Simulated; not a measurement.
**BH2Cl3 (built from SMILES Cl.ClBCl): search for a transition state**

Aim: find the saddle point of a four-centre ligand exchange that is to form B1–Cl6, H2–H5 and break B1–H2, H5–Cl6, prove it by its vibrations, and relax downhill on both sides to see what it joins.

Method: PBE0-D4, def2-SVP first, then def2-TZVP; program: unnamed code, Gaussian basis.

**1. Where the work starts**

The guess: 6 atoms, charge 0, spin multiplicity 1.

Atoms are counted from 1 here; the program's logs count them from 0.

Bond lengths: B1–H2 1.381 Å, B1–Cl3 1.755 Å, B1–Cl4 1.755 Å, B1–Cl6 2.056 Å. Angles: H2–B1–Cl3 108.1°, H2–B1–Cl4 108.1°, H2–B1–Cl6 96.3°, Cl3–B1–Cl4 121.2°, Cl3–B1–Cl6 110.1°, Cl4–B1–Cl6 110.1°.

Coordinates:

```
atom     x (Å)     y (Å)     z (Å)
  B1  -0.24980  -0.21260  -0.17250
  H2   0.57650   0.74100  -0.73290
 Cl3   0.23480  -1.78360  -0.78770
 Cl4  -1.90660   0.34920  -0.31560
  H5   0.93280   0.88170   0.24950
 Cl6   0.41220   0.02430   1.75920
```

Distances that are to change: B1–Cl6 2.06 Å, H2–H5 1.05 Å, B1–H2 1.38 Å, H5–Cl6 1.81 Å.

**2. Constrained relaxation of the guess**

The input, hold/in.yaml:

```yaml
crystal:
  periodic: [false, false, false]
  atoms:
    - {symbol: B, position_ang: [-0.249800, -0.212600, -0.172500]}
    - {symbol: H, position_ang: [0.576500, 0.741000, -0.732900]}
    - {symbol: Cl, position_ang: [0.234800, -1.783600, -0.787700]}
    - {symbol: Cl, position_ang: [-1.906600, 0.349200, -0.315600]}
    - {symbol: H, position_ang: [0.932800, 0.881700, 0.249500]}
    - {symbol: Cl, position_ang: [0.412200, 0.024300, 1.759200]}
basis:
  gaussian: {orbitals: def2-SVP}
hamiltonian: {xc: pbe0, dispersion: d4}
relax: {f_tol: 0.04, max_steps: 150, escape_saddle: false, constraints: [{distance: [0, 5]}, {distance: [1, 4]}, {distance: [0, 1]}, {distance: [4, 5]}]}
```

Launch:

```console
dft run in.yaml --threads 2 --pin off --events-out ev --progress --plain --max-ram 4352MiB
```

After this run come: A starting Hessian; Saddle search in the small basis; Saddle search in triple zeta; Checking the order of the point; Relaxing after a step of 0.30 Å one way along the mode; Relaxing after a step of 0.30 Å the other way along the mode.

**Question.** What will these runs give? Wanted: imaginary mode; barrier from the start side; barrier from the end side; energy of the step; pairs that change; zero-point energy at the saddle.

The runs gave:

```
                       quantity                                                     value
                 imaginary mode                                                 890i cm⁻¹
    barrier from the start side                                             21.1 kcal/mol
      barrier from the end side                                             34.1 kcal/mol
             energy of the step                                            -13.0 kcal/mol
              pairs that change  B1–Cl6 formed, H2–H5 formed, B1–H2 broken, H5–Cl6 broken
zero-point energy at the saddle                                                  0.608 eV
```

What this shows: One imaginary mode, 890i cm⁻¹, makes this a first-order saddle. The two relaxations end on the structures that were planned. At PBE0-D4/def2-TZVP the electronic barrier is 21.1 kcal/mol, about 36 kT at 298 K, and the step runs 13.0 kcal/mol downhill. A step off the saddle overshot and began above it in energy, so the link to its end is likely but not proven.

Run times: 8 timed runs behind this (inputs of 6 atoms) needed 1.2 to 50 s of wall time each (median 17 s), on 2 threads of Arm Neoverse V2. For example: PBE0-D4/def2-SVP (2 runs), 6.5 to 28 s each; PBE0-D4/def2-TZVP vibrational analysis, 44 s; PBE0-D4/def2-TZVP (2 runs), 45 to 50 s each. The times give a sense of scale, and aren't a controlled comparison. The hosts were shared, so the times are rough. The program was a development build.
